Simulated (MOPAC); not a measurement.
**TiNH2ClF2 (SMILES [NH2][Ti]([F])([F])[Cl]) in MOPAC**

Wanted: a geometry optimisation of TiNH2ClF2.

The calculation is run with MOPAC 23.2.5.

9 further runs of the same task are left out: 3 that didn't finish, 6 set aside as unsound or not needed.

## (1) The system as given

TiNH2ClF2: 7 atoms, total charge 0, spin state singlet. SMILES: `[NH2][Ti]([F])([F])[Cl]`. Geometry: a GFN2-xTB relaxation, a rough one for these elements and not checked as a minimum. This is one conformer, not always the lowest. The run starts from this shape.

Bond lengths: N1–Ti2 1.823 Å, Ti2–F3 1.709 Å, Ti2–F4 1.709 Å, Ti2–Cl5 2.128 Å, N1–H6 1.021 Å, N1–H7 1.021 Å. Angles: N1–Ti2–F3 108.8°, N1–Ti2–F4 108.7°, N1–Ti2–Cl5 107.3°, F3–Ti2–F4 118.1°, F3–Ti2–Cl5 106.8°, F4–Ti2–Cl5 106.7°, Ti2–N1–H6 125.7°, Ti2–N1–H7 125.3°, H6–N1–H7 108.5°.

## (2) The job

The input, run.mop:

```
PM6-D3 PL CYCLES=30 GNORM=0.1 EPS=78.4 ITRY=1 AUX(PRECISION=6) THREADS=1
ClF2H2NTi, PM6-D3

N     -0.636950 1     0.513030 1     0.767750 1
Ti     0.386630 1    -0.425100 1    -0.413240 1
F      1.812230 1    -0.936500 1     0.378090 1
F     -0.589740 1    -1.612160 1    -1.160610 1
Cl     0.983850 1     0.927070 1    -1.943940 1
H     -0.298690 1     0.973640 1     1.613940 1
H     -1.657310 1     0.560010 1     0.758010 1
```

Command:

```console
$ mopac run.mop
```

run.out:

```text
MOPAC v23.2.5
PM6-D3 CALCULATION RESULTS

 *  PM6-D3     - CORRECT DISPERSION USING D3 METHOD
 *  EPS=78.4   - USE COSMO IMPLICIT SOLVATION MODEL
 *  THREADS=1  - MULTI-THREADING NOT USED
 *  CYCLES=    - DO A MAXIMUM OF 30 STEPS
 *  GNORM      - EXIT WHEN GRADIENT NORM DROPS BELOW 0.100
 *  ITRY=      - DO A MAXIMUM OF     1 ITERATIONS FOR SCF
 *  AUX        - OUTPUT AUXILIARY INFORMATION
 *  PL         - MONITOR CONVERGENCE IN DENSITY MATRIX
PM6-D3 PL CYCLES=30 GNORM=0.1 EPS=78.4 ITRY=1 AUX(PRECISION=6) THREADS=1
 ClF2H2NTi, PM6-D3

   ATOM   CHEMICAL          X               Y               Z
  NUMBER   SYMBOL      (ANGSTROMS)     (ANGSTROMS)     (ANGSTROMS)

     1       N         -0.63695000  *   0.51303000  *   0.76775000  *
     2      Ti          0.38663000  *  -0.42510000  *  -0.41324000  *
     3       F          1.81223000  *  -0.93650000  *   0.37809000  *
     4       F         -0.58974000  *  -1.61216000  *  -1.16061000  *
     5      Cl          0.98385000  *   0.92707000  *  -1.94394000  *
     6       H         -0.29869000  *   0.97364000  *   1.61394000  *
     7       H         -1.65731000  *   0.56001000  *   0.75801000  *

          CARTESIAN COORDINATES

    NO.       ATOM           X           Y           Z

     1         N         -0.6370      0.5130      0.7678
     2        Ti          0.3866     -0.4251     -0.4132
     3         F          1.8122     -0.9365      0.3781
     4         F         -0.5897     -1.6122     -1.1606
     5        Cl          0.9839      0.9271     -1.9439
     6         H         -0.2987      0.9736      1.6139
     7         H         -1.6573      0.5600      0.7580

           Empirical Formula: H2 N Ti F2 Cl  =     7 atoms

      MOLECULAR POINT GROUP   :   Cs

      RHF CALCULATION, NO. OF DOUBLY OCCUPIED LEVELS = 16

          Geometry optimization using EF

          """""""""""""UNABLE TO ACHIEVE SELF-CONSISTENCE

          DELTAE=   0.0000E+00     DELTAP=   0.1000E+01

 -------------------------------------------------------------------------------
 PM6-D3 PL CYCLES=30 GNORM=0.1 EPS=78.4 ITRY=1 AUX(PRECISION=6) THREADS=1
 ClF2H2NTi, PM6-D3

     A FAILURE HAS OCCURRED, TREAT RESULTS WITH CAUTION!!
      ++++----**** FAILED TO ACHIEVE SCF. ****----++++

                              PM6-D3 CALCULATION

 FOR SOME REASON THE SCF CALCULATION FAILED.

 THE RESULTS WOULD BE MEANINGLESS, SO WILL NOT BE PRINTED.
 TRY TO FIND THE REASON FOR THE FAILURE BY USING 'PL'.

 CHECK YOUR GEOMETRY AND ALSO TRY USING SHIFT OR PULAY.

 CLOSED-SHELL ORGANIC MOLECULES SHOULD HAVE GOOD SCF CONVERGENCE,
 CHECK THEIR TOTAL CHARGE WITH THE 'LEWIS' KEYWORD,
 AND CHECK THEIR PROTONATION WITH THE 'ADD-H' KEYWORD.

   ATOM   CHEMICAL          X               Y               Z
  NUMBER   SYMBOL      (ANGSTROMS)     (ANGSTROMS)     (ANGSTROMS)

     1       N         -0.63695000  *   0.51303000  *   0.76775000  *
     2      Ti          0.38663000  *  -0.42510000  *  -0.41324000  *
     3       F          1.81223000  *  -0.93650000  *   0.37809000  *
     4       F         -0.58974000  *  -1.61216000  *  -1.16061000  *
     5      Cl          0.98385000  *   0.92707000  *  -1.94394000  *
     6       H         -0.29869000  *   0.97364000  *   1.61394000  *
     7       H         -1.65731000  *   0.56001000  *   0.75801000  *

          THE SCF CALCULATION FAILED.

          UNABLE TO ACHIEVE SELF-CONSISTENCE

 *                                                                            *
 *     Error and normal termination messages reported in this calculation     *
 *                                                                            *
 * THE SCF CALCULATION FAILED.                                                *
 * UNABLE TO ACHIEVE SELF-CONSISTENCE                                         *
 * JOB ENDED NORMALLY                                                         *
 *                                                                            *

 TOTAL JOB TIME:             0.01 SECONDS

 == MOPAC DONE ==
```

Wall time 0.04 s (1 thread of Intel Xeon 6975P-C (Granite Rapids), shared host).

## (3) Reading the log

The run stopped without converging.

The log says `THE SCF CALCULATION FAILED.`. The fault: the iteration cap is too low for convergence.
